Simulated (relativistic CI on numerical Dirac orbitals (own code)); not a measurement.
# Pa²⁺: one ion under different settings

Aim: see what numerical and physical settings do to the SCF, the total energy and the lowest levels of Pa²⁺.

The numbers are computed with relativistic CI on numerical Dirac orbitals (own code) version 3 (Dirac-Coulomb-Breit CI, KLI orbitals optimised for each configuration, model QED (radiative potential, 1s self-energy scaled to tabulated hydrogen-like ionisation energies), numerical settings as typed), except any that are marked as measured or tabulated.

## Step 1: The system

- ion: Pa²⁺ (Pa III)
- nuclear charge: 91
- electrons: 89
- isotope: A = 231

## Step 2: Usual settings

Settings of the run:

```ini
atom Pa  Z=91  charge=2  electrons=89
nucleus A=231  rms_radius_fm=5.6995
hamiltonian dirac-coulomb  breit=on  qed=on  c_scale=1
orbitals kli  potential=per-configuration
slater_scale 1
correlation none
mixing on
grid step=0.0125 r_max=86.5
scf mixing=0.4 start=green max_iterations=150 tolerance=2e-08 node_fill=0.05
configurations
  [Rn] 5f2 6d
end
```

Command:

```
$ python run_levels.py task.json out
```

One command runs all members of the session, one after another, from task.json.

From the run's result record (rounded, not every field):

```text
status: converged
levels [i, E_cm, J2, conf, term, w_term, w_jj]:
  - [0, 0, 11, "5f2 6d", "4K", 0.7211, 0.9737]
  - [1, 3034.0792, 9, "5f2 6d", "2H", 0.6428, 0.454]
  - [2, 3253.1112, 5, "5f2 6d", "4G", 0.7571, 0.7004]
  - [3, 3940.4803, 13, "5f2 6d", "4K", 0.915, 0.6142]
  - [4, 4266.6808, 11, "5f2 6d", "2H", 0.4587, 0.6362]
  - [5, 4443.9783, 9, "5f2 6d", "4I", 0.609, 0.4651]
  - [6, 5030.7343, 7, "5f2 6d", "4H", 0.7213, 0.6992]
  - [7, 5832.9541, 7, "5f2 6d", "4G", 0.7348, 0.5499]
  - [8, 6839.3465, 11, "5f2 6d", "4I", 0.9258, 0.5515]
  - [9, 7804.5931, 15, "5f2 6d", "4K", 0.9978, 0.6909]
  - [10, 7807.3775, 9, "5f2 6d", "4H", 0.7939, 0.5565]
  - [11, 8856.544, 9, "5f2 6d", "4G", 0.7421, 0.6852]
  - [12, 8923.0759, 11, "5f2 6d", "2I", 0.426, 0.5512]
  - [13, 9343.0471, 5, "5f2 6d", "2F", 0.4328, 0.3032]
  - "... 16 more rows left out ..."
total_energy [Ha]: -27212.25834
n_levels_all: 107
overlap: 1.42644e-11
scf_iterations: [15]
orbital_energies [Ha]: {"1s": -4135.5, "2s": -769.424, "2p1/2": -742.156, "2p3/2": -609.282, "3s": -193.898, "3p1/2": -181.387, "3p3/2": -150.87, "3d3/2": -130.794, "3d5/2": -124.567, "4s": -49.5722, "4p1/2": -43.9253, "4p3/2": -36.0142, "4d3/2": -26.9495, "4d5/2": -25.4881, "4f5/2": -13.5922, "4f7/2": -13.216, "5s": -11.2847, "5p1/2": -9.11733, "5p3/2": -7.294, "5d3/2": -4.11854, "5d5/2": -3.85123, "6s": -2.2444, "6p1/2": -1.62673, "6p3/2": -1.32931, "5f5/2": -0.670487, "5f7/2": -0.645128, "6d3/2": -0.646889, "6d5/2": -0.623801}
configurations [conf, odd, states, E_av_Ha, breit_Ha, qed_Ha]:
  - ["5f2 6d", 0, 910, -27273.59504, 36.09, 25.35]
scf_steps of the first configuration [iteration, E_Ha, residual, outer_eigenvalue_Ha]:
  - [1, -27232.73569, 2.83, -1.05]
  - [2, -27269.70443, 1.02, -0.6661]
  - [3, -27273.21209, 0.347, -0.6082]
  - [4, -27273.53671, 0.168, -0.6579]
  - [5, -27273.5941, 0.052, -0.6599]
  - [6, -27273.59247, 0.0085, -0.6352]
  - [7, -27273.59446, 0.00484, -0.633]
  - [8, -27273.59519, 0.00323, -0.628]
  - [9, -27273.59508, 0.00171, -0.6264]
  - [10, -27273.59505, 0.000786, -0.6251]
  - [11, -27273.59505, 0.000385, -0.6244]
  - [12, -27273.59504, 9.7e-07, -0.6238]
  - [13, -27273.59504, 4.19e-07, -0.6238]
  - [14, -27273.59504, 1.04e-07, -0.6238]
  - [15, -27273.59504, 1.63e-08, -0.6238]
```

Run time: 0.21 s. Hardware: 1 thread of Neoverse-V2, shared host.

## Step 3: Iteration limit 20, Breit term off

Settings of the run:

```ini
atom Pa  Z=91  charge=2  electrons=89
nucleus A=231  rms_radius_fm=5.6995
hamiltonian dirac-coulomb  breit=off  qed=on  c_scale=1
orbitals kli  potential=per-configuration
slater_scale 1
correlation none
mixing on
grid step=0.0125 r_max=86.5
scf mixing=0.4 start=green max_iterations=20 tolerance=2e-08 node_fill=0.05
configurations
  [Rn] 5f2 6d
end
```

Main fields:

```text
status: converged
levels [i, E_cm, J2, conf, term, w_term]:
  - [0, 0, 11, "5f2 6d", "4K", 0.7182]
  - [1, 3137.3306, 9, "5f2 6d", "2H", 0.6064]
  - [2, 3285.1558, 5, "5f2 6d", "4G", 0.7482]
  - [3, 4118.0242, 13, "5f2 6d", "4K", 0.9128]
  - [4, 4458.9488, 11, "5f2 6d", "2H", 0.4497]
  - [5, 4539.8506, 9, "5f2 6d", "4I", 0.5648]
  - [6, 5076.1292, 7, "5f2 6d", "4H", 0.7365]
  - [7, 5995.9538, 7, "5f2 6d", "4G", 0.7507]
  - "... 22 more rows left out ..."
total_energy [Ha]: -27248.350883
n_levels_all: 107
overlap: 1.42644e-11
scf_iterations: [15]
orbital_energies [Ha]: {"1s": -4135.5, "2s": -769.424, "2p1/2": -742.156, "2p3/2": -609.282, "3s": -193.898, "3p1/2": -181.387, "3p3/2": -150.87, "3d3/2": -130.794, "3d5/2": -124.567, "4s": -49.5722, "4p1/2": -43.9253, "4p3/2": -36.0142, "4d3/2": -26.9495, "4d5/2": -25.4881, "4f5/2": -13.5922, "4f7/2": -13.216, "5s": -11.2847, "5p1/2": -9.11733, "5p3/2": -7.294, "5d3/2": -4.11854, "5d5/2": -3.85123, "6s": -2.2444, "6p1/2": -1.62673, "6p3/2": -1.32931, "5f5/2": -0.670487, "5f7/2": -0.645128, "6d3/2": -0.646889, "6d5/2": -0.623801}
configurations [conf, odd, states, E_av_Ha, breit_Ha, qed_Ha]:
  - ["5f2 6d", 0, 910, -27273.59504, 0, 25.35]
scf_steps of the first configuration [iteration, E_Ha, residual, outer_eigenvalue_Ha]:
  - [1, -27232.73569, 2.83, -1.05]
  - [2, -27269.70443, 1.02, -0.6661]
  - [3, -27273.21209, 0.347, -0.6082]
  - [4, -27273.53671, 0.168, -0.6579]
  - [5, -27273.5941, 0.052, -0.6599]
  - [6, -27273.59247, 0.0085, -0.6352]
  - [7, -27273.59446, 0.00484, -0.633]
  - [8, -27273.59519, 0.00323, -0.628]
  - [9, -27273.59508, 0.00171, -0.6264]
  - [10, -27273.59505, 0.000786, -0.6251]
  - [11, -27273.59505, 0.000385, -0.6244]
  - [12, -27273.59504, 9.7e-07, -0.6238]
  - [13, -27273.59504, 4.19e-07, -0.6238]
  - [14, -27273.59504, 1.04e-07, -0.6238]
  - [15, -27273.59504, 1.63e-08, -0.6238]
```

It took 0.19 s on 1 thread of Neoverse-V2, shared host.

## Step 4: Start potential previous

Settings of the run:

```ini
atom Pa  Z=91  charge=2  electrons=89
nucleus A=231  rms_radius_fm=5.6995
hamiltonian dirac-coulomb  breit=on  qed=on  c_scale=1
orbitals kli  potential=per-configuration
slater_scale 1
correlation none
mixing on
grid step=0.0125 r_max=86.5
scf mixing=0.4 start=previous max_iterations=150 tolerance=2e-08 node_fill=0.05
configurations
  [Rn] 5f2 6d
end
```

Main fields:

```text
status: converged
levels [i, E_cm, J2, conf, term, w_term]:
  - [0, 0, 11, "5f2 6d", "4K", 0.7211]
  - [1, 3034.0792, 9, "5f2 6d", "2H", 0.6428]
  - [2, 3253.1112, 5, "5f2 6d", "4G", 0.7571]
  - [3, 3940.4803, 13, "5f2 6d", "4K", 0.915]
  - [4, 4266.6808, 11, "5f2 6d", "2H", 0.4587]
  - [5, 4443.9783, 9, "5f2 6d", "4I", 0.609]
  - [6, 5030.7343, 7, "5f2 6d", "4H", 0.7213]
  - [7, 5832.9541, 7, "5f2 6d", "4G", 0.7348]
  - "... 22 more rows left out ..."
total_energy [Ha]: -27212.25834
n_levels_all: 107
overlap: 1.42642e-11
scf_iterations: [14]
orbital_energies [Ha]: {"1s": -4135.5, "2s": -769.424, "2p1/2": -742.156, "2p3/2": -609.282, "3s": -193.898, "3p1/2": -181.387, "3p3/2": -150.87, "3d3/2": -130.794, "3d5/2": -124.567, "4s": -49.5722, "4p1/2": -43.9253, "4p3/2": -36.0142, "4d3/2": -26.9495, "4d5/2": -25.4881, "4f5/2": -13.5922, "4f7/2": -13.216, "5s": -11.2847, "5p1/2": -9.11733, "5p3/2": -7.294, "5d3/2": -4.11854, "5d5/2": -3.85123, "6s": -2.2444, "6p1/2": -1.62673, "6p3/2": -1.32931, "5f5/2": -0.670487, "5f7/2": -0.645128, "6d3/2": -0.646889, "6d5/2": -0.623801}
configurations [conf, odd, states, E_av_Ha, breit_Ha, qed_Ha]:
  - ["5f2 6d", 0, 910, -27273.59504, 36.09, 25.35]
scf_steps of the first configuration [iteration, E_Ha, residual, outer_eigenvalue_Ha]:
  - [1, -27267.78052, 1.21, -0.4562]
  - [2, -27273.21406, 0.332, -0.6834]
  - [3, -27273.51237, 0.162, -0.6884]
  - [4, -27273.58633, 0.0504, -0.6914]
  - [5, -27273.59162, 0.0312, -0.6779]
  - [6, -27273.59489, 0.0105, -0.6407]
  - [7, -27273.59492, 0.00647, -0.6351]
  - [8, -27273.59502, 0.00139, -0.6264]
  - [9, -27273.59504, 0.0011, -0.6258]
  - [10, -27273.59504, 0.000441, -0.6246]
  - [11, -27273.59504, 6.47e-05, -0.6239]
  - [12, -27273.59504, 5.04e-07, -0.6238]
  - [13, -27273.59504, 2.33e-07, -0.6238]
  - [14, -27273.59504, 1.32e-08, -0.6238]
```

Run time: 0.2 s. Hardware: 1 thread of Neoverse-V2, shared host.

## Step 5: Breit term off, grid step 0.02, iteration limit 20

Settings of the run:

```ini
atom Pa  Z=91  charge=2  electrons=89
nucleus A=231  rms_radius_fm=5.6995
hamiltonian dirac-coulomb  breit=off  qed=on  c_scale=1
orbitals kli  potential=per-configuration
slater_scale 1
correlation none
mixing on
grid step=0.02 r_max=86.5
scf mixing=0.4 start=green max_iterations=20 tolerance=2e-08 node_fill=0.05
configurations
  [Rn] 5f2 6d
end
```

Main fields:

```text
status: converged
levels [i, E_cm, J2, conf, term, w_term]:
  - [0, 0, 11, "5f2 6d", "4K", 0.7182]
  - [1, 3137.3308, 9, "5f2 6d", "2H", 0.6064]
  - [2, 3285.1557, 5, "5f2 6d", "4G", 0.7482]
  - [3, 4118.0238, 13, "5f2 6d", "4K", 0.9128]
  - [4, 4458.9486, 11, "5f2 6d", "2H", 0.4497]
  - [5, 4539.8504, 9, "5f2 6d", "4I", 0.5648]
  - [6, 5076.1289, 7, "5f2 6d", "4H", 0.7365]
  - [7, 5995.9534, 7, "5f2 6d", "4G", 0.7507]
  - "... 22 more rows left out ..."
total_energy [Ha]: -27248.350616
n_levels_all: 107
overlap: 3.59823e-10
scf_iterations: [15]
orbital_energies [Ha]: {"1s": -4135.5, "2s": -769.424, "2p1/2": -742.156, "2p3/2": -609.282, "3s": -193.898, "3p1/2": -181.387, "3p3/2": -150.87, "3d3/2": -130.794, "3d5/2": -124.567, "4s": -49.5722, "4p1/2": -43.9253, "4p3/2": -36.0142, "4d3/2": -26.9495, "4d5/2": -25.4881, "4f5/2": -13.5922, "4f7/2": -13.216, "5s": -11.2847, "5p1/2": -9.11733, "5p3/2": -7.294, "5d3/2": -4.11854, "5d5/2": -3.85123, "6s": -2.2444, "6p1/2": -1.62673, "6p3/2": -1.32931, "5f5/2": -0.670487, "5f7/2": -0.645128, "6d3/2": -0.646889, "6d5/2": -0.623801}
configurations [conf, odd, states, E_av_Ha, breit_Ha, qed_Ha]:
  - ["5f2 6d", 0, 910, -27273.59471, 0, 25.35]
scf_steps of the first configuration [iteration, E_Ha, residual, outer_eigenvalue_Ha]:
  - [1, -27232.73536, 2.83, -1.05]
  - [2, -27269.7041, 1.02, -0.6661]
  - [3, -27273.21176, 0.347, -0.6082]
  - [4, -27273.53426, 0.171, -0.6572]
  - [5, -27273.59374, 0.0523, -0.6598]
  - [6, -27273.59244, 0.00732, -0.6364]
  - [7, -27273.59414, 0.00486, -0.633]
  - [8, -27273.59485, 0.00314, -0.6279]
  - [9, -27273.59475, 0.00171, -0.6264]
  - [10, -27273.59472, 0.000817, -0.6251]
  - [11, -27273.59472, 0.000396, -0.6244]
  - [12, -27273.59471, 8.63e-07, -0.6238]
  - [13, -27273.59471, 4.24e-07, -0.6238]
  - [14, -27273.59471, 3.58e-08, -0.6238]
  - [15, -27273.59471, 1.38e-08, -0.6238]
```

It took 0.12 s on 1 thread of Neoverse-V2, shared host.

## Step 6: Tolerance 1e-06

Settings of the run:

```ini
atom Pa  Z=91  charge=2  electrons=89
nucleus A=231  rms_radius_fm=5.6995
hamiltonian dirac-coulomb  breit=on  qed=on  c_scale=1
orbitals kli  potential=per-configuration
slater_scale 1
correlation none
mixing on
grid step=0.0125 r_max=86.5
scf mixing=0.4 start=green max_iterations=150 tolerance=1e-06 node_fill=0.05
configurations
  [Rn] 5f2 6d
end
```

Main fields:

```text
status: converged
levels [i, E_cm, J2, conf, term, w_term]:
  - [0, 0, 11, "5f2 6d", "4K", 0.7211]
  - [1, 3034.0888, 9, "5f2 6d", "2H", 0.6428]
  - [2, 3253.1131, 5, "5f2 6d", "4G", 0.7571]
  - [3, 3940.4849, 13, "5f2 6d", "4K", 0.915]
  - [4, 4266.6859, 11, "5f2 6d", "2H", 0.4587]
  - [5, 4443.9876, 9, "5f2 6d", "4I", 0.609]
  - [6, 5030.7367, 7, "5f2 6d", "4H", 0.7213]
  - [7, 5832.9594, 7, "5f2 6d", "4G", 0.7348]
  - "... 22 more rows left out ..."
total_energy [Ha]: -27212.258341
n_levels_all: 107
overlap: 1.42643e-11
scf_iterations: [12]
orbital_energies [Ha]: {"1s": -4135.5, "2s": -769.424, "2p1/2": -742.156, "2p3/2": -609.282, "3s": -193.898, "3p1/2": -181.387, "3p3/2": -150.87, "3d3/2": -130.794, "3d5/2": -124.567, "4s": -49.5722, "4p1/2": -43.9253, "4p3/2": -36.0142, "4d3/2": -26.9495, "4d5/2": -25.4881, "4f5/2": -13.5922, "4f7/2": -13.216, "5s": -11.2847, "5p1/2": -9.11733, "5p3/2": -7.294, "5d3/2": -4.11854, "5d5/2": -3.85123, "6s": -2.2444, "6p1/2": -1.62673, "6p3/2": -1.32931, "5f5/2": -0.670487, "5f7/2": -0.645128, "6d3/2": -0.646889, "6d5/2": -0.623801}
configurations [conf, odd, states, E_av_Ha, breit_Ha, qed_Ha]:
  - ["5f2 6d", 0, 910, -27273.59504, 36.09, 25.35]
scf_steps of the first configuration [iteration, E_Ha, residual, outer_eigenvalue_Ha]:
  - [1, -27232.73569, 2.83, -1.05]
  - [2, -27269.70443, 1.02, -0.6661]
  - [3, -27273.21209, 0.347, -0.6082]
  - [4, -27273.53671, 0.168, -0.6579]
  - [5, -27273.5941, 0.052, -0.6599]
  - [6, -27273.59247, 0.0085, -0.6352]
  - [7, -27273.59446, 0.00484, -0.633]
  - [8, -27273.59519, 0.00323, -0.628]
  - [9, -27273.59508, 0.00171, -0.6264]
  - [10, -27273.59505, 0.000786, -0.6251]
  - [11, -27273.59505, 0.000385, -0.6244]
  - [12, -27273.59504, 9.7e-07, -0.6238]
```

It took 0.19 s on 1 thread of Neoverse-V2, shared host.

## Step 7: The runs side by side

| setting | total energy less usual (Ha) | largest shift of a level among the lowest eight of both runs, same label and place (cm⁻¹) | SCF iterations | time | lowest level | kind of change |
| --- | --- | --- | --- | --- | --- | --- |
| usual | 0 | 0 | 15 | 0.21 s | 5f2 6d [5f5/2^2 6d3/2] J=11/2 | - |
| iteration limit 20, Breit term off | -36.1 | 192 | 15 | 0.19 s | 5f2 6d [5f5/2^2 6d3/2] J=11/2 | model term |
| start potential previous | 0 | 0 | 14 | 0.2 s | 5f2 6d [5f5/2^2 6d3/2] J=11/2 | numerical |
| Breit term off, grid step 0.02, iteration limit 20 | -36.1 | 192 | 15 | 0.12 s | 5f2 6d [5f5/2^2 6d3/2] J=11/2 | model term |
| tolerance 1e-06 | -7.22e-07 | 0.00953 | 12 | 0.19 s | 5f2 6d [5f5/2^2 6d3/2] J=11/2 | numerical |

## Step 8: Results

```
                    quantity                          value
lowest level, usual settings  5f2 6d [5f5/2^2 6d3/2] J=11/2
                total energy                 -27212.2583 Ha
            first excitation                    3034.1 cm⁻¹
```

Among the runs whose levels can be followed, they move most under «iteration limit 20, Breit term off» (model term), by up to 192 cm⁻¹. No visible change in the result comes from «start potential previous» or «tolerance 1e-06». Only the listed configurations are in the model. In a near-neutral ion this small CI can misplace whole configurations by 10,000 cm⁻¹ or more, above all where the count of f electrons changes.
